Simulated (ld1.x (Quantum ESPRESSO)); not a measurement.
# Yb: generating and testing a TM potential

Do these settings give a usable potential? It is generated, then checked for transferability, scattering, ghosts and hardness.

The numbers are computed with ld1.x (Quantum ESPRESSO) 7.5 (LDA (PW92), scalar-relativistic, spin-unpolarised reference atom).

## (1) Settings

The settings as typed:

```
element                        : ytterbium (Yb, Z = 70)
type                           : norm-conserving Troullier–Martins (Kleinman–Bylander form)
frozen core                    : [Kr]
valence charge                 : 34
reference configuration        : 4d10 4f14 5s2 5p6 5d0 6s1.75 6p0.25
partial waves                  : 5s (bound): rc 1.40 bohr; 4d (bound): rc 0.95 bohr; 4f (bound): rc 0.95 bohr; 5p (bound): rc 1.50 bohr
occupied shells without a wave : 6p, 6s
local potential                : the p channel
core correction                : not asked for
```

An earlier all-electron run gives the scale for the radii.

All-electron outer shells of the reference configuration (LDA (PW92), scalar-relativistic, ld1.x):

```
shell  level (eV)  outermost node (bohr)  outermost maximum (bohr)
   4s     -459.46                   0.26                      0.46
   4p     -338.02                   0.26                      0.48
   4d     -178.20                   0.24                      0.49
   5s      -55.53                   0.58                      1.07
   5p      -28.01                   0.62                      1.24
   6s       -4.33                   1.46                      3.20
   4f       -3.66                      –                      0.49
   6p       -1.36                   1.81                      4.60
   5d       -1.12                   0.70                      2.09
```

## (2) Generation

The input, Yb.in:

```
 &input
   title='Yb', zed=70., rel=1, dft='PW', iswitch=3,
   config='[Xe] 4f14 5d0 6s1.75 6p0.25',
   nld=4, rlderiv=1.65, eminld=-15.0, emaxld=5.0, deld=0.04
 /
 &inputp
   pseudotype=2, tm=.true., lloc=1,
   nlcc=.false.,
   file_pseudopw='Yb.UPF', file_wfcaegen='ae.wfc', file_wfcncgen='nc.wfc', file_beta='beta', file_chi='chi'
 /
4
5S  1  0   2.00   0.00  1.40  1.40  0.0
4D  3  2  10.00   0.00  0.95  0.95  0.0
4F  4  3  14.00   0.00  0.95  0.95  0.0
5P  2  1   6.00   0.00  1.50  1.50  0.0
 &test
   configts(1)='4d10 4f14 5s2 5p6 5d0 6s1.75 6p0.25'
 /
```

The run is started by

```console
$ ld1.x < Yb.in > Yb.out
```

Output in Yb.out (without the banner and most projector matrices):

```text
     Program LD1 v.7.5
     --------------------------- All-electron run ----------------------------

     Yb
     scalar relativistic calculation

     atomic number is 70.00
     dft =PW   lsd =0 sic =0 latt =0  beta=0.20 tr2=1.0E-14
     Exchange-correlation= PW
                           (   1   4   0   0   0   0   0)
     mesh =1269 r(mesh) =  99.63413 a.u. xmin = -7.00 dx = 0.01250
     1 Ry =  13.60569312 eV, c = 137.03599908

     n l     nl                  e(Ry)          e(Ha)          e(eV)
     1 0     1S 1( 2.00)     -4497.5545     -2248.7772    -61192.3460
     2 0     2S 1( 2.00)      -762.1055      -381.0527    -10368.9734
     2 1     2P 1( 6.00)      -671.9226      -335.9613     -9141.9720
     3 0     3S 1( 2.00)      -171.7600       -85.8800     -2336.9137
     3 1     3P 1( 6.00)      -144.5794       -72.2897     -1967.1027
     4 0     4S 1( 2.00)       -33.7700       -16.8850      -459.4645
     4 1     4P 1( 6.00)       -24.8440       -12.4220      -338.0202
     3 2     3D 1(10.00)      -111.4321       -55.7161     -1516.1111
     5 0     5S 1( 2.00)        -4.0817        -2.0408       -55.5343
     5 1     5P 1( 6.00)        -2.0590        -1.0295       -28.0143
     4 2     4D 1(10.00)       -13.0972        -6.5486      -178.1965
     4 3     4F 1(14.00)        -0.2691        -0.1345        -3.6612
     5 2     5D 1( 0.00)        -0.0825        -0.0413        -1.1227
     6 0     6S 1( 1.75)        -0.3184        -0.1592        -4.3327
     6 1     6P 1( 0.25)        -0.1001        -0.0500        -1.3615

     final scf error:  7.6E-15 reached in  39 iterations

     Etot =  -28102.293632 Ry,  -14051.146816 Ha, -382351.183210 eV

     Ekin =   30621.606177 Ry,   15310.803088 Ha,  416628.176577 eV
     Encl =  -69195.240228 Ry,  -34597.620114 Ha, -941449.204110 eV
     Eh   =   11039.603864 Ry,    5519.801932 Ha,  150201.462372 eV
     Exc  =    -568.263445 Ry,    -284.131723 Ha,   -7731.618050 eV

     normalization and overlap integrals

     s(1S/1S) =  1.000000  <r> =   0.0197  <r2> =    0.0005  r(max) =   0.0125
     s(2S/2S) =  1.000000  <r> =   0.0834  <r2> =    0.0082  r(max) =   0.0708
     s(2P/2P) =  1.000000  <r> =   0.0742  <r2> =    0.0067  r(max) =   0.0572
     s(3S/3S) =  1.000000  <r> =   0.2169  <r2> =    0.0538  r(max) =   0.1997
     s(3P/3P) =  1.000000  <r> =   0.2164  <r2> =    0.0543  r(max) =   0.1972
     s(4S/4S) =  1.000000  <r> =   0.4881  <r2> =    0.2691  r(max) =   0.4557
     s(4P/4P) =  1.000000  <r> =   0.5185  <r2> =    0.3061  r(max) =   0.4790
     s(3D/3D) =  1.000000  <r> =   0.1962  <r2> =    0.0451  r(max) =   0.1595
     s(5S/5S) =  1.000000  <r> =   1.2076  <r2> =    1.6458  r(max) =   1.0661
     s(5P/5P) =  1.000000  <r> =   1.4516  <r2> =    2.4108  r(max) =   1.2386
     s(4D/4D) =  1.000000  <r> =   0.5603  <r2> =    0.3648  r(max) =   0.4912
     s(4F/4F) =  1.000001  <r> =   0.7902  <r2> =    0.8815  r(max) =   0.4851
     s(5D/5D) =  1.000000  <r> =   3.5826  <r2> =   16.9239  r(max) =   2.0939
     s(6S/6S) =  1.000000  <r> =   3.8439  <r2> =   16.9029  r(max) =   3.2027
     s(6P/6P) =  1.000000  <r> =   5.7027  <r2> =   37.7376  r(max) =   4.6021

     ------------------------ End of All-electron run ------------------------

     --------------------- Generating NC pseudopotential ---------------------

      Generating local pot.: lloc=1, matching radius rcloc =   1.5000

      Wfc   5S  rcut= 1.386  Using Troullier-Martins method

      Wfc   4D  rcut= 0.953  Using Troullier-Martins method

      Wfc   4F  rcut= 0.953  Using Troullier-Martins method

     ------------------- End of pseudopotential generation -------------------

     [... the all-electron block is printed once more ...]


     Computing logarithmic derivative in   1.64095

       Warning: n=3, l=2 expected 0 nodes, found 1
       Setting wfc to zero for this iteration
       (This warning will only be printed once per wavefunction)

     Computing logarithmic derivative in   1.64095
     Computing the partial wave expansion
     R is outside the sphere for l=    0 j= 0.00
       no projector for channel:   1
     R is outside the sphere for l=    2 j= 0.00
     R is outside the sphere for l=    3 j= 0.00

     ---------------------- Testing the pseudopotential ----------------------

     Yb
     scalar relativistic calculation

     atomic number is 70.00   valence charge is 34.00
     dft =PW   lsd =0 sic =0 latt =0  beta=0.20 tr2=1.0E-14
     mesh =1269 r(mesh) =  99.63413 xmin = -7.00 dx = 0.01250

     n l     nl             e AE (Ry)        e PS (Ry)    De AE-PS (Ry)
     3 2     4D   1(10.00)      -13.09720      -13.09725        0.00004
     4 3     4F   1(14.00)       -0.26909       -0.26902       -0.00007
     1 0     5S   1( 2.00)       -4.08169       -4.08172        0.00003
     2 1     5P   1( 6.00)       -2.05901       -2.05903        0.00002
     4 2     5D   1( 0.00)       -0.08252       -0.02687       -0.05564  !
     2 0     6S   1( 1.75)       -0.31845       -0.33507        0.01662  !
     3 1     6P   1( 0.25)       -0.10007       -0.10058        0.00051

     eps = 8.9E-15  iter = 21

     Etot =  -28102.293632 Ry,  -14051.146816 Ha, -382351.183210 eV
     Etotps = -1274.684722 Ry,    -637.342361 Ha,  -17342.969162 eV

     Ekin =     965.792182 Ry,     482.896091 Ha,   13140.272055 eV
     Encl =   -2310.447294 Ry,   -1155.223647 Ha,  -31435.236861 eV
     Ehrt =    1145.111249 Ry,     572.555624 Ha,   15580.032244 eV
     Ecxc =     -82.442665 Ry,     -41.221333 Ha,   -1121.689603 eV
     Epseu=    -992.698194 Ry,    -496.349097 Ha,  -13506.346997 eV

     ---------------------- End of pseudopotential test ----------------------
```

Wall time 4.1 s (1 thread of Neoverse-V1, shared host). (Generation and the later configuration tests together.)

Partial waves on a coarse radial grid (AE all-electron, PS pseudo):

| r (bohr) | 5p AE | 5p PS | 5s AE | 5s PS |
| --- | --- | --- | --- | --- |
| 0.075 | -0.0725 | 0.0054 | -0.1754 | 0.0406 |
| 0.150 | 0.3153 | 0.0216 | 0.3764 | 0.0833 |
| 0.225 | 0.1139 | 0.0489 | 0.1324 | 0.1306 |
| 0.300 | -0.2522 | 0.0873 | -0.3420 | 0.1847 |
| 0.375 | -0.4562 | 0.1373 | -0.5635 | 0.2483 |
| 0.450 | -0.4493 | 0.1989 | -0.4869 | 0.3237 |
| 0.525 | -0.2960 | 0.2720 | -0.2288 | 0.4124 |
| 0.600 | -0.0731 | 0.3557 | 0.0921 | 0.5146 |
| 0.675 | 0.1637 | 0.4482 | 0.3992 | 0.6275 |
| 0.750 | 0.3820 | 0.5461 | 0.6544 | 0.7451 |
| 0.825 | 0.5660 | 0.6445 | 0.8449 | 0.8577 |
| 0.900 | 0.7107 | 0.7375 | 0.9722 | 0.9537 |
| 0.975 | 0.8170 | 0.8186 | 1.0444 | 1.0226 |
| 1.050 | 0.8887 | 0.8822 | 1.0717 | 1.0577 |
| 1.125 | 0.9309 | 0.9248 | 1.0647 | 1.0587 |
| 1.200 | 0.9490 | 0.9457 | 1.0326 | 1.0311 |
| 1.275 | 0.9479 | 0.9468 | 0.9832 | 0.9830 |
| 1.350 | 0.9319 | 0.9317 | 0.9227 | 0.9227 |
| 1.425 | 0.9048 | 0.9048 | 0.8560 | 0.8560 |
| 1.500 | 0.8697 | 0.8697 | 0.7867 | 0.7867 |
| 1.575 | 0.8292 | 0.8292 | 0.7174 | 0.7174 |
| 1.650 | 0.7851 | 0.7851 | 0.6499 | 0.6499 |
| 1.725 | 0.7391 | 0.7391 | 0.5856 | 0.5856 |
| 1.800 | 0.6925 | 0.6925 | 0.5252 | 0.5252 |
| 1.875 | 0.6461 | 0.6461 | 0.4691 | 0.4691 |
| 1.950 | 0.6007 | 0.6007 | 0.4176 | 0.4176 |

[end of part 1 of 2]
